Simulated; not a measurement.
# La3Al4As: a trial structure relaxed, part 2 of 3

Where does this trial cell of La3Al4As go when cell and atoms are let free?

DFT PBE, scalar-relativistic, plane waves, PAW. The steps go on from the part before.

**3. Rough relaxation on the coarse mesh**

input.yaml: that of step 2 with these lines changed.

```diff
@@ -27 +27,6 @@
   eigenvalues: true
+relax:
+  adjacent_minimum: "off"
+  f_tol: 0.04
+  max_steps: 70
+  cell: { stress_tol: 0.4 }
```

Started as:

```sh
dft run input.yaml --threads 1 --pin off --max-ram 2048MiB --backend cpu --events-out ev --progress --plain --runs-dir out
```

The program printed:

```text
Warning: RAYON_NUM_THREADS=1 ignored (pool sized by the plan → 1); use --threads N
Engine: dft, x86_64-unknown-linux-gnu
Pseudopotentials: kind: paw
Pseudopotential: La, paw, valence charge 11, recommended cutoff 420 eV (normal), La.paw
Pseudopotential: Al, paw, valence charge 3, recommended cutoff 420 eV (normal), Al.paw
Pseudopotential: As, paw, valence charge 15, recommended cutoff 420 eV (normal), As.paw
Functional definition: PBE
  parameter kappa = 0.804
  parameter beta = 0.06672455060314922
  exchange = pbe_x(kappa = kappa, mu = beta*pi^2/3)
  correlation = pbe_c(beta = beta)
Crystal: 8 atoms, lattice volume = 180.018 Å³
Basis set: ecut = 420 eV, 3575 PW (Γ), exchange–correlation on 80×80×80 points (8 copies of the dense FFT grid, shifted against one another)
Bands: 38, of which v1, the nominal top of the filled ones, is band 30 counted from 1 (29 counted from 0)
Symmetry: 48 space group operations
Space group: Pm-3m (ITA 221), of the structure as read, at distance tolerance 5.6e-5 Å
k-points: 10 of 64
Non-local potential: La, projectors of the file, l = 0: 3, l = 1: 2, l = 2: 2, l = 3: 3
Non-local potential: Al, projectors of the file, l = 0: 2, l = 1: 2, l = 2: 1
Non-local potential: As, projectors of the file, l = 0: 2, l = 1: 2, l = 2: 3, l = 3: 1
PAW form: soft (Blöchl's): semilocal exchange-correlation on the pseudo side does not see the compensation charge
PAW one-centre angular grid: La, 590 points (default); XC on 64 Gauss nodes
PAW one-centre angular grid: Al, 110 points (default); XC on 64 Gauss nodes
PAW one-centre angular grid: As, 590 points (default); XC on 64 Gauss nodes
Initial density: superposition of atomic densities (neutral atoms: chi_scale 0, normalization atom), corrected by the library's trained network
Initial wavefunctions: pseudopotential atomic-orbital guess
Functional: x = pbe(κ = 0.804, μ = 0.2195149727645171), c = pbe(β = 0.06672455060314922)
SCF iter   1: F=—  HF=-25751.288537 eV  |F-HF|=—  |Δ(HF+E_count)|=         —  Δρ=7.30e-3  dr2=5.46e-1  ethr=1.77e-3  ⟨swp⟩=6.5  Hψ=1794  notcnv=0
preconditioner: auto → Kerker (q_TF=auto, 2.272 Å⁻¹)  [metal: Δε(μ)=0.035 eV  Ē_g=9.449 eV  σ=0.100 eV  W_gap=0.19  n_scr=32 (ndim 8)  ℏωp=18.4 eV  f_vac=0.000  D(μ)=15.85/eV (n_scr^D=178)]
SCF iter   2: F=—  HF=-25751.217890 eV  |F-HF|=—  |Δ(HF+E_count)|=   7.06e-2  Δρ=3.24e-3  dr2=1.04e-1  ethr=9.11e-4  ⟨swp⟩=3.0  Hψ=542  notcnv=0  defer=14
SCF iter   3: F=—  HF=-25751.201950 eV  |F-HF|=—  |Δ(HF+E_count)|=   1.59e-2  Δρ=9.49e-4  dr2=4.09e-3  ethr=1.74e-4  ⟨swp⟩=2.4  Hψ=449  notcnv=0  defer=14
SCF iter   4: F=—  HF=-25751.201432 eV  |F-HF|=—  |Δ(HF+E_count)|=   5.17e-4  Δρ=3.86e-4  dr2=3.42e-4  ethr=6.82e-6  ⟨swp⟩=2.0  Hψ=656  notcnv=0  defer=14
SCF iter   5: F=—  HF=-25751.201265 eV  |F-HF|=—  |Δ(HF+E_count)|=   1.67e-4  Δρ=1.38e-4  dr2=3.72e-5  ethr=5.71e-7  ⟨swp⟩=2.0  Hψ=651  notcnv=0  defer=14
SCF iter   6: F=—  HF=-25751.201584 eV  |F-HF|=—  |Δ(HF+E_count)|=   3.19e-4  Δρ=2.67e-5  dr2=1.31e-6  ethr=6.20e-8  ⟨swp⟩=2.4  Hψ=565  notcnv=0  defer=14
SCF iter   7: F=-25751.201584 eV  HF=-25751.201584 eV  |F-HF|=1.56e-8  |Δ(HF+E_count)|=   8.99e-8  Δρ=5.66e-6  dr2=5.92e-8  ethr=1.67e-10  ⟨swp⟩=12.8  Hψ=1926  notcnv=0
SCF 1 converged in 7 iterations: F = -25751.201584 eV  dr2 = 5.92e-8
relax step   1: F+E_penalty+E_count = -25751.20158423 eV  Δ(F+E_penalty+E_count) = +0.000e0 eV  max|allowed force component| = 1.232e-29 eV/Å  Δτ_max = 0.0000 Å  P = +17.980 GPa  Ω = 180.018 Å³  (7 SCF iters, dr2 threshold 1.00e-7 eV, accepted)
Crystal: 8 atoms, lattice volume = 207.650 Å³
Basis set: ecut = 420 eV, 3959 PW (Γ), exchange–correlation on 80×80×80 points (8 copies of the dense FFT grid, shifted against one another)
Initial density: handed on by an earlier stage of this run
Initial wavefunctions: those handed on with the density
SCF iter   1: F=—  HF=-25753.731066 eV  |F-HF|=—  |Δ(HF+E_count)|=         —  Δρ=1.59e-2  dr2=2.90e0  ethr=3.10e-3  ⟨swp⟩=13.3  Hψ=2196  notcnv=0
preconditioner: auto → Kerker (q_TF=auto, 2.218 Å⁻¹)  [metal: Δε(μ)=0.027 eV  Ē_g=9.412 eV  σ=0.100 eV  W_gap=0.15  n_scr=32 (ndim 8)  ℏωp=17.1 eV  f_vac=0.000  D(μ)=16.41/eV (n_scr^D=178)]
SCF iter   2: F=—  HF=-25753.341089 eV  |F-HF|=—  |Δ(HF+E_count)|=   3.90e-1  Δρ=6.22e-3  dr2=4.40e-1  ethr=3.10e-3  ⟨swp⟩=2.9  Hψ=579  notcnv=0  defer=5
SCF iter   3: F=—  HF=-25753.263975 eV  |F-HF|=—  |Δ(HF+E_count)|=   7.71e-2  Δρ=2.58e-3  dr2=4.08e-2  ethr=7.34e-4  ⟨swp⟩=2.4  Hψ=756  notcnv=0  defer=6
SCF iter   4: F=—  HF=-25753.254037 eV  |F-HF|=—  |Δ(HF+E_count)|=   9.94e-3  Δρ=1.43e-3  dr2=6.25e-3  ethr=6.80e-5  ⟨swp⟩=2.0  Hψ=675  notcnv=0  defer=6
SCF iter   5: F=—  HF=-25753.253159 eV  |F-HF|=—  |Δ(HF+E_count)|=   8.78e-4  Δρ=3.23e-4  dr2=3.03e-4  ethr=1.04e-5  ⟨swp⟩=2.0  Hψ=512  notcnv=0  defer=6
SCF iter   6: F=—  HF=-25753.253262 eV  |F-HF|=—  |Δ(HF+E_count)|=   1.03e-4  Δρ=7.93e-5  dr2=1.76e-5  ethr=5.04e-7  ⟨swp⟩=2.0  Hψ=673  notcnv=0  defer=6
SCF iter   7: F=—  HF=-25753.253263 eV  |F-HF|=—  |Δ(HF+E_count)|=   1.17e-6  Δρ=1.75e-5  dr2=9.27e-7  ethr=2.93e-8  ⟨swp⟩=2.1  Hψ=568  notcnv=0  defer=6
SCF iter   8: F=-25753.253263 eV  HF=-25753.253263 eV  |F-HF|=2.56e-8  |Δ(HF+E_count)|=   1.65e-7  Δρ=4.00e-6  dr2=5.65e-8  ethr=1.33e-9  ⟨swp⟩=12.0  Hψ=2107  notcnv=0
SCF 2 converged in 8 iterations: F = -25753.253263 eV  dr2 = 5.65e-8
relax step   2: F+E_penalty+E_count = -25753.25326253 eV  Δ(F+E_penalty+E_count) = -2.052e0 eV  max|allowed force component| = 1.976e-30 eV/Å  Δτ_max = 0.0000 Å  P = +6.854 GPa  Ω = 207.650 Å³  energy of the carried Pulay correction = -4.107e-3 eV  (8 SCF iters, dr2 threshold 8.00e-7 eV, accepted)
Crystal: 8 atoms, lattice volume = 229.268 Å³
Basis set: ecut = 420 eV, 4457 PW (Γ), exchange–correlation on 80×80×80 points (8 copies of the dense FFT grid, shifted against one another)
iter 1 solved again at ethr=2.94e-3 eV; its pass at ethr=3.10e-3 eV (dr2=1.76e0 eV) is discarded
SCF iter   1: F=—  HF=-25754.049700 eV  |F-HF|=—  |Δ(HF+E_count)|=         —  Δρ=1.15e-2  dr2=1.79e0  ethr=2.94e-3  ⟨swp⟩=1.0  Hψ=2436  notcnv=0
preconditioner: auto → Kerker (q_TF=auto, 2.182 Å⁻¹)  [metal: Δε(μ)=0.024 eV  Ē_g=3.932 eV  σ=0.100 eV  W_gap=0.13  n_scr=32 (ndim 8)  ℏωp=12.5 eV  f_vac=0.000  D(μ)=17.02/eV (n_scr^D=178)]
SCF iter   2: F=—  HF=-25753.834582 eV  |F-HF|=—  |Δ(HF+E_count)|=   2.15e-1  Δρ=3.44e-3  dr2=1.57e-1  ethr=2.94e-3  ⟨swp⟩=3.1  Hψ=505  notcnv=0
SCF iter   3: F=—  HF=-25753.804084 eV  |F-HF|=—  |Δ(HF+E_count)|=   3.05e-2  Δρ=2.09e-3  dr2=3.51e-2  ethr=2.61e-4  ⟨swp⟩=2.3  Hψ=691  notcnv=0  defer=1
SCF iter   4: F=—  HF=-25753.795125 eV  |F-HF|=—  |Δ(HF+E_count)|=   8.96e-3  Δρ=1.29e-3  dr2=6.12e-3  ethr=5.85e-5  ⟨swp⟩=2.0  Hψ=638  notcnv=0  defer=1
SCF iter   5: F=—  HF=-25753.794150 eV  |F-HF|=—  |Δ(HF+E_count)|=   9.75e-4  Δρ=3.28e-4  dr2=4.16e-4  ethr=1.02e-5  ⟨swp⟩=2.0  Hψ=675  notcnv=0  defer=1
SCF iter   6: F=—  HF=-25753.793856 eV  |F-HF|=—  |Δ(HF+E_count)|=   2.94e-4  Δρ=1.13e-4  dr2=4.04e-5  ethr=6.94e-7  ⟨swp⟩=2.0  Hψ=661  notcnv=0  defer=3
SCF iter   7: F=—  HF=-25753.793901 eV  |F-HF|=—  |Δ(HF+E_count)|=   4.48e-5  Δρ=1.87e-5  dr2=1.33e-6  ethr=6.73e-8  ⟨swp⟩=2.0  Hψ=659  notcnv=0  defer=6
SCF iter   8: F=-25753.793901 eV  HF=-25753.793901 eV  |F-HF|=1.89e-7  |Δ(HF+E_count)|=   1.57e-7  Δρ=5.08e-6  dr2=1.30e-7  ethr=1.33e-9  ⟨swp⟩=12.0  Hψ=2189  notcnv=0
SCF 3 converged in 8 iterations: F = -25753.793901 eV  dr2 = 1.30e-7
relax step   3: F+E_penalty+E_count = -25753.79390083 eV  Δ(F+E_penalty+E_count) = -5.406e-1 eV  max|allowed force component| = 3.583e-30 eV/Å  Δτ_max = 0.0000 Å  P = +1.590 GPa  Ω = 229.268 Å³  energy of the carried Pulay correction = -6.937e-3 eV  (8 SCF iters, dr2 threshold 8.00e-7 eV, accepted)
Crystal: 8 atoms, lattice volume = 236.706 Å³
Basis set: ecut = 420 eV, 4625 PW (Γ), exchange–correlation on 80×80×80 points (8 copies of the dense FFT grid, shifted against one another)
iter 1 solved again at ethr=3.04e-4 eV; its pass at ethr=3.10e-3 eV (dr2=1.82e-1 eV) is discarded
SCF iter   1: F=—  HF=-25753.861516 eV  |F-HF|=—  |Δ(HF+E_count)|=         —  Δρ=3.57e-3  dr2=1.84e-1  ethr=3.04e-4  ⟨swp⟩=1.0  Hψ=2395  notcnv=0
preconditioner: auto → Kerker (q_TF=auto, 2.170 Å⁻¹)  [metal: Δε(μ)=0.014 eV  Ē_g=3.814 eV  σ=0.100 eV  W_gap=0.08  n_scr=32 (ndim 8)  ℏωp=12.3 eV  f_vac=0.000  D(μ)=16.59/eV (n_scr^D=178)]
SCF iter   2: F=—  HF=-25753.839636 eV  |F-HF|=—  |Δ(HF+E_count)|=   2.19e-2  Δρ=1.09e-3  dr2=1.69e-2  ethr=3.04e-4  ⟨swp⟩=2.1  Hψ=475  notcnv=0
SCF iter   3: F=—  HF=-25753.836111 eV  |F-HF|=—  |Δ(HF+E_count)|=   3.52e-3  Δρ=6.90e-4  dr2=4.42e-3  ethr=2.82e-5  ⟨swp⟩=2.0  Hψ=547  notcnv=0
SCF iter   4: F=—  HF=-25753.835159 eV  |F-HF|=—  |Δ(HF+E_count)|=   9.52e-4  Δρ=4.29e-4  dr2=5.26e-4  ethr=7.36e-6  ⟨swp⟩=2.0  Hψ=672  notcnv=0
SCF iter   5: F=—  HF=-25753.835130 eV  |F-HF|=—  |Δ(HF+E_count)|=   2.92e-5  Δρ=1.21e-4  dr2=8.80e-5  ethr=8.77e-7  ⟨swp⟩=2.4  Hψ=663  notcnv=0
SCF iter   6: F=—  HF=-25753.835061 eV  |F-HF|=—  |Δ(HF+E_count)|=   6.85e-5  Δρ=3.23e-5  dr2=2.91e-6  ethr=1.47e-7  ⟨swp⟩=2.0  Hψ=686  notcnv=0
SCF iter   7: F=-25753.835058 eV  HF=-25753.835059 eV  |F-HF|=5.22e-7  |Δ(HF+E_count)|=   2.31e-6  Δρ=1.00e-5  dr2=7.53e-7  ethr=1.33e-9  ⟨swp⟩=11.1  Hψ=2372  notcnv=0
SCF 4 converged in 7 iterations: F = -25753.835058 eV  dr2 = 7.53e-7
relax step   4: F+E_penalty+E_count = -25753.83505841 eV  Δ(F+E_penalty+E_count) = -4.116e-2 eV  max|allowed force component| = 2.761e-30 eV/Å  Δτ_max = 0.0000 Å  P = +0.254 GPa  Ω = 236.706 Å³  energy of the carried Pulay correction = -7.844e-3 eV  (7 SCF iters, dr2 threshold 8.00e-7 eV, accepted)
Basis set: ecut = 420 eV, 4625 PW (Γ), exchange–correlation on 90×90×90 points (8 copies of the dense FFT grid, shifted against one another)
Initial wavefunctions: pseudopotential atomic-orbital guess (no wavefunctions were taken with the density)
iter 1 solved again at ethr=2.84e-7 eV; its pass at ethr=3.10e-3 eV (dr2=1.70e-4 eV) is discarded
SCF iter   1: F=—  HF=-25753.869801 eV  |F-HF|=—  |Δ(HF+E_count)|=         —  Δρ=3.05e-4  dr2=3.78e-5  ethr=2.84e-7  ⟨swp⟩=4.8  Hψ=2966  notcnv=0
preconditioner: auto → Kerker (q_TF=auto, 2.170 Å⁻¹)  [metal: Δε(μ)=0.018 eV  Ē_g=3.793 eV  σ=0.100 eV  W_gap=0.10  n_scr=32 (ndim 8)  ℏωp=12.3 eV  f_vac=0.000  D(μ)=15.79/eV (n_scr^D=170)]
SCF iter   2: F=—  HF=-25753.870047 eV  |F-HF|=—  |Δ(HF+E_count)|=   2.46e-4  Δρ=1.63e-4  dr2=1.12e-5  ethr=6.30e-8  ⟨swp⟩=2.0  Hψ=674  notcnv=0
SCF iter   3: F=—  HF=-25753.870120 eV  |F-HF|=—  |Δ(HF+E_count)|=   7.26e-5  Δρ=2.63e-5  dr2=7.31e-7  ethr=1.86e-8  ⟨swp⟩=2.0  Hψ=607  notcnv=0
SCF iter   4: F=—  HF=-25753.870082 eV  |F-HF|=—  |Δ(HF+E_count)|=   3.76e-5  Δρ=6.22e-6  dr2=3.73e-8  ethr=1.22e-9  ⟨swp⟩=2.0  Hψ=682  notcnv=0
SCF iter   5: F=-25753.870082 eV  HF=-25753.870082 eV  |F-HF|=1.09e-11  |Δ(HF+E_count)|=   6.71e-8  Δρ=1.23e-6  dr2=3.74e-9  ethr=8.53e-12  ⟨swp⟩=11.5  Hψ=1722  notcnv=0
SCF 5 converged in 5 iterations: F = -25753.870082 eV  dr2 = 3.74e-9
relax step   5: F+E_penalty+E_count = -25753.87008228 eV  Δ(F+E_penalty+E_count) = -3.502e-2 eV  max|allowed force component| = 4.125e-30 eV/Å  Δτ_max = 0.0000 Å  P = +0.471 GPa  Ω = 236.706 Å³  stress off target by 4.71e-1 GPa  SCF on the basis re-selected at this cell (its energy is not comparable with the rows above)  (5 SCF iters)
basis re-selected at this cell: Δ(F+E_penalty+E_count) = -3.502e-2 eV, ΔP = +0.217 GPa vs the last step (what re-selecting the basis moved, of the pressure what is left beyond the Pulay correction that the steps carried, after the strain that the cell walked since its last selection, with what the two solves' SCF thresholds leave and, on support functions, any second-order correction that the steps lacked; it is no measure of the basis error at this ecutwfc). The dense FFT grid was sized anew with the basis: this SCF ran on 45×45×45 points, the steps before it on 40×40×40, so part of this shift can come from that change (see relax.cell in the input reference). This SCF's stress stands 4.71e-1 GPa from its target on what of the cell is left free (relax.cell.stress_tol is 4.00e-1 GPa) and its largest allowed force component is 4.13e-30 eV/Å (relax.f_tol is 4.00e-2 eV/Å): not within both, so this SCF does not close the relaxation
Crystal: 8 atoms, lattice volume = 239.632 Å³
Basis set: ecut = 420 eV, 4697 PW (Γ), exchange–correlation on 90×90×90 points (8 copies of the dense FFT grid, shifted against one another)
iter 1 solved again at ethr=4.27e-5 eV; its pass at ethr=3.10e-3 eV (dr2=2.56e-2 eV) is discarded
SCF iter   1: F=—  HF=-25753.878094 eV  |F-HF|=—  |Δ(HF+E_count)|=         —  Δρ=1.35e-3  dr2=2.66e-2  ethr=4.27e-5  ⟨swp⟩=1.0  Hψ=1896  notcnv=0
preconditioner: auto → Kerker (q_TF=auto, 2.166 Å⁻¹)  [metal: Δε(μ)=0.011 eV  Ē_g=3.753 eV  σ=0.100 eV  W_gap=0.06  n_scr=32 (ndim 8)  ℏωp=12.2 eV  f_vac=0.000  D(μ)=16.36/eV (n_scr^D=178)]
SCF iter   2: F=—  HF=-25753.874707 eV  |F-HF|=—  |Δ(HF+E_count)|=   3.39e-3  Δρ=4.52e-4  dr2=3.02e-3  ethr=4.27e-5  ⟨swp⟩=1.8  Hψ=401  notcnv=0
SCF iter   3: F=—  HF=-25753.874213 eV  |F-HF|=—  |Δ(HF+E_count)|=   4.94e-4  Δρ=2.01e-4  dr2=2.38e-4  ethr=5.03e-6  ⟨swp⟩=2.3  Hψ=604  notcnv=0
SCF iter   4: F=—  HF=-25753.874203 eV  |F-HF|=—  |Δ(HF+E_count)|=   9.78e-6  Δρ=9.35e-5  dr2=3.62e-5  ethr=3.97e-7  ⟨swp⟩=2.0  Hψ=630  notcnv=0
SCF iter   5: F=—  HF=-25753.874196 eV  |F-HF|=—  |Δ(HF+E_count)|=   6.75e-6  Δρ=2.53e-5  dr2=2.16e-6  ethr=6.03e-8  ⟨swp⟩=2.0  Hψ=675  notcnv=0
SCF iter   6: F=-25753.874196 eV  HF=-25753.874196 eV  |F-HF|=2.34e-7  |Δ(HF+E_count)|=   1.38e-7  Δρ=7.71e-6  dr2=2.91e-7  ethr=9.26e-10  ⟨swp⟩=9.5  Hψ=1922  notcnv=0
SCF 6 converged in 6 iterations: F = -25753.874196 eV  dr2 = 2.91e-7
relax step   6: F+E_penalty+E_count = -25753.87419614 eV  Δ(F+E_penalty+E_count) = -4.114e-3 eV  max|allowed force component| = 3.198e-30 eV/Å  Δτ_max = 0.0000 Å  P = +0.020 GPa  Ω = 239.632 Å³  energy of the carried Pulay correction = -3.362e-4 eV  (6 SCF iters, dr2 threshold 5.56e-7 eV, accepted)
iter 1 solved again at ethr=2.04e-7 eV; its pass at ethr=3.10e-3 eV (dr2=1.22e-4 eV) is discarded
SCF iter   1: F=—  HF=-25753.874491 eV  |F-HF|=—  |Δ(HF+E_count)|=         —  Δρ=9.46e-6  dr2=3.06e-7  ethr=2.04e-7  ⟨swp⟩=4.9  Hψ=2929  notcnv=0
preconditioner: auto → Kerker (q_TF=auto, 2.166 Å⁻¹)  [metal: Δε(μ)=0.009 eV  Ē_g=3.753 eV  σ=0.100 eV  W_gap=0.05  n_scr=32 (ndim 8)  ℏωp=12.2 eV  f_vac=0.000  D(μ)=16.04/eV (n_scr^D=170)]
SCF iter   2: F=—  HF=-25753.874522 eV  |F-HF|=—  |Δ(HF+E_count)|=   3.08e-5  Δρ=4.65e-6  dr2=3.66e-8  ethr=5.09e-10  ⟨swp⟩=2.3  Hψ=706  notcnv=0
SCF iter   3: F=—  HF=-25753.874522 eV  |F-HF|=—  |Δ(HF+E_count)|=   6.80e-8  Δρ=2.80e-6  dr2=1.65e-8  ethr=8.53e-12  ⟨swp⟩=15.6  Hψ=1974  notcnv=0
SCF iter   4: F=-25753.874522 eV  HF=-25753.874522 eV  |F-HF|=2.55e-11  |Δ(HF+E_count)|=   2.85e-8  Δρ=6.37e-7  dr2=1.39e-9  ethr=8.53e-12  ⟨swp⟩=3.0  Hψ=1469  notcnv=0
SCF 7 converged in 4 iterations: F = -25753.874522 eV  dr2 = 1.39e-9
relax step   7: F+E_penalty+E_count = -25753.87452176 eV  Δ(F+E_penalty+E_count) = -3.256e-4 eV  max|allowed force component| = 3.991e-30 eV/Å  Δτ_max = 0.0000 Å  P = +0.020 GPa  Ω = 239.632 Å³  stress off target by 2.01e-2 GPa  SCF on the basis re-selected at this cell (its energy is not comparable with the rows above)  (4 SCF iters)
basis re-selected at this cell: Δ(F+E_penalty+E_count) = -3.256e-4 eV, ΔP = -0.000 GPa vs the last step (what re-selecting the basis moved, of the pressure what is left beyond the Pulay correction that the steps carried, after the strain that the cell walked since its last selection, with what the two solves' SCF thresholds leave and, on support functions, any second-order correction that the steps lacked; it is no measure of the basis error at this ecutwfc). This SCF's stress stands 2.01e-2 GPa from its target on what of the cell is left free (relax.cell.stress_tol is 4.00e-1 GPa) and its largest allowed force component is 3.99e-30 eV/Å (relax.f_tol is 4.00e-2 eV/Å): within both
SCF converged after 4 iterations
Free energy (F): -25753.874522 eV
Harris-Foulkes:  -25753.874522 eV  (|F-HF|=2.55e-11)
Internal energy: -25753.794312 eV  (E = F + TS)
E sigma→0 (E₀):  -25753.834417 eV
Entropy (-TS):   -0.080210 eV (-10.026 meV/atom)
Fermi energy:    7.400406 eV
--- Per-component energies (eV) ---
  E_band       = -478.802034
  E_kinetic    = 756.213204
  E_local      = -3545.782443  (includes V_loc(G=0)·N_el)
  E_nonlocal   = -342.945824
  E_hartree    = 1624.470430
  E_xc         = -647.636994
  E_vxc        = -626.014259  (∫ρ·V_xc dr)
  E_paw        = -19950.452928  (= ΣΔE_a)
  E_vpaw       = 30.786151  (= ΣTr[D̂ρ^β])
  E_aug_tail   = -0.000002  (compensation charges beyond the density's cutoff)
  E_ewald      = -3647.659755
  E_smearing   = -0.080210  (= −TS)
  E_closure    = 0.000000  (closes the sum)
  Σ components = -25753.874522   (vs F -25753.874522, Δ=0.00e0)
--- Forces (eV/Å), atoms counted from 1 ---
  atom   1  La    -0.00000000     0.00000000    -0.00000000
  atom   2  La     0.00000000    -0.00000000     0.00000000
  atom   3  La    -0.00000000     0.00000000     0.00000000
  atom   4  Al     0.00000000    -0.00000000     0.00000000
  atom   5  Al    -0.00000000    -0.00000000     0.00000000
  atom   6  Al    -0.00000000     0.00000000    -0.00000000
  atom   7  Al     0.00000000    -0.00000000     0.00000000
  atom   8  As    -0.00000000     0.00000000    -0.00000000
  max |Σ_I F_I| component: 4.13e-30 eV/Å
--- Stress (GPa, compression-positive) ---
        0.020081      -0.000000       0.000000
       -0.000000       0.020081       0.000000
        0.000000       0.000000       0.020081
  P = ⅓ Tr σ = 0.0201 GPa (0.201 kbar)
--- Band table (eV; the first three rows and the last of 10) ---
  k-point 0: bands = ["-28.6227", "-28.6227", "-28.6192", "-28.6192", "-28.6192", "-25.1263", "-25.0959", "-25.0959", "-9.0029", "-9.0029", "-9.0029", "-8.8859", "-8.8859", "-8.8859", "-8.7117", "-8.7117", "-8.7117", "-3.1720", "2.1118", "2.8170", "2.8170", "3.2033", "4.6329", "4.6329", "4.6329", "7.0847", "7.0847", "7.0847", "8.1143", "8.1143", "8.1143", "8.6141", "8.6141", "8.6141", "8.7599", "8.7599", "8.7599", "9.1175"]
  k-point 1: bands = ["-28.6227", "-28.6227", "-28.6192", "-28.6192", "-28.6192", "-25.1223", "-25.0997", "-25.0958", "-8.9834", "-8.9834", "-8.9805", "-8.8931", "-8.8927", "-8.8927", "-8.7524", "-8.7254", "-8.7254", "-3.1303", "2.0770", "2.7029", "3.0799", "3.2747", "4.5631", "4.5631", "5.4941", "7.1669", "7.1669", "7.2092", "7.4165", "7.6552", "7.8386", "8.0071", "8.0071", "8.5804", "8.5804", "8.6882", "8.8017", "8.8017"]
  k-point 2: bands = ["-28.6227", "-28.6227", "-28.6192", "-28.6192", "-28.6192", "-25.1160", "-25.1059", "-25.0957", "-8.9555", "-8.9555", "-8.9457", "-8.9070", "-8.9070", "-8.9002", "-8.8052", "-8.7399", "-8.7399", "-3.0874", "1.8364", "3.0940", "3.3045", "3.4161", "4.4986", "4.4986", "6.0036", "6.7568", "6.8019", "7.2639", "7.2639", "7.3870", "7.8492", "7.8492", "7.9626", "8.3412", "8.5195", "8.5195", "8.6568", "9.1492"]
  k-point 9: bands = ["-28.6227", "-28.6227", "-28.6192", "-28.6192", "-28.6192", "-25.1055", "-25.1055", "-25.1055", "-9.0493", "-9.0479", "-9.0479", "-9.0479", "-8.7890", "-8.7890", "-8.7890", "-8.6742", "-8.6742", "-3.0365", "2.9159", "2.9159", "2.9159", "4.2499", "5.0931", "5.0931", "5.0931", "6.6546", "6.6546", "6.6546", "6.7768", "7.0896", "7.0896", "7.0896", "7.5781", "7.5781", "7.5781", "8.6041", "8.6041", "9.1921"]
--- Relaxed structure (5 steps of the walk, 5 accepted, 2 SCFs on fresh bases) ---
  F+E_penalty+E_count = -25753.87452176 eV   max|allowed force component| = 3.991e-30 eV/Å   (the final SCF, on the basis selected at the relaxed cell)
  cell:  # Å, volume = 239.6320 Å³
    - [6.211286881392118, 8.325634655423989e-34, 1.9901276092001435e-33]
    - [8.325634655423989e-34, 6.211286881392118, -5.135813185032629e-34]
    - [-6.419766481290777e-35, -5.135813185032629e-34, 6.211286881392118]
  atoms:
    - { symbol: La, position: [2.716865327808717e-48, 0.5, 0.5] }
    - { symbol: La, position: [0.5, 1.202744119541488e-47, 0.5] }
    - { symbol: La, position: [0.5, 0.5, 7.569269658981098e-48] }
    - { symbol: Al, position: [0.5, 8.798741425623508e-48, -5.131708243377016e-49] }
    - { symbol: Al, position: [5.217236714099966e-47, 0.5, -2.7957118867564366e-48] }
    - { symbol: Al, position: [5.927724393160224e-47, -1.7052238850388208e-47, 0.5] }
    - { symbol: Al, position: [0.5, 0.5, 0.5] }
    - { symbol: As, position: [4.732052347044995e-47, 1.2441076593169935e-47, 1.2067440364316622e-47] }
```

It took 42 s on 1 thread of Intel Xeon Platinum 8488C (Sapphire Rapids), shared host; peak memory 0.64 GiB.

The steps of the relaxation:

| step | E - E(step 1) (eV/cell) | largest force component (eV/Å) | pressure (GPa) | volume (Å³) |
| --- | --- | --- | --- | --- |
| 1 | 0.0000 | 0.0000 | 17.98 | 180.02 |
| 2 | -2.0517 | 0.0000 | 6.85 | 207.65 |
| 3 | -2.5923 | 0.0000 | 1.59 | 229.27 |
| 4 | -2.6335 | 0.0000 | 0.25 | 236.71 |
| 5 | -2.6685 | 0.0000 | 0.47 | 236.71 |
| 6 | -2.6726 | 0.0000 | 0.02 | 239.63 |
| 7 | -2.6729 | 0.0000 | 0.02 | 239.63 |

Step 1 is the start. Steps 5, 7 each repeat the geometry before them on a plane-wave basis chosen anew, so the energy can jump there without any move.

|  | before | after | change |
| --- | --- | --- | --- |
| a (Å) | 5.646 | 6.211 | +10.0 % |
| b (Å) | 5.646 | 6.211 | +10.0 % |
| c (Å) | 5.646 | 6.211 | +10.0 % |
| volume (Å³/atom) | 22.50 | 29.95 | +33.1 % |
| shortest distance (Å) | 2.823 | 3.106 | +10.0 % |
| space group (0.01 Å) | Pm-3m | Pm-3m | same |

The run keeps the 48 symmetry operations of the start, so it could not have lowered the symmetry.

[end of part 2 of 3]
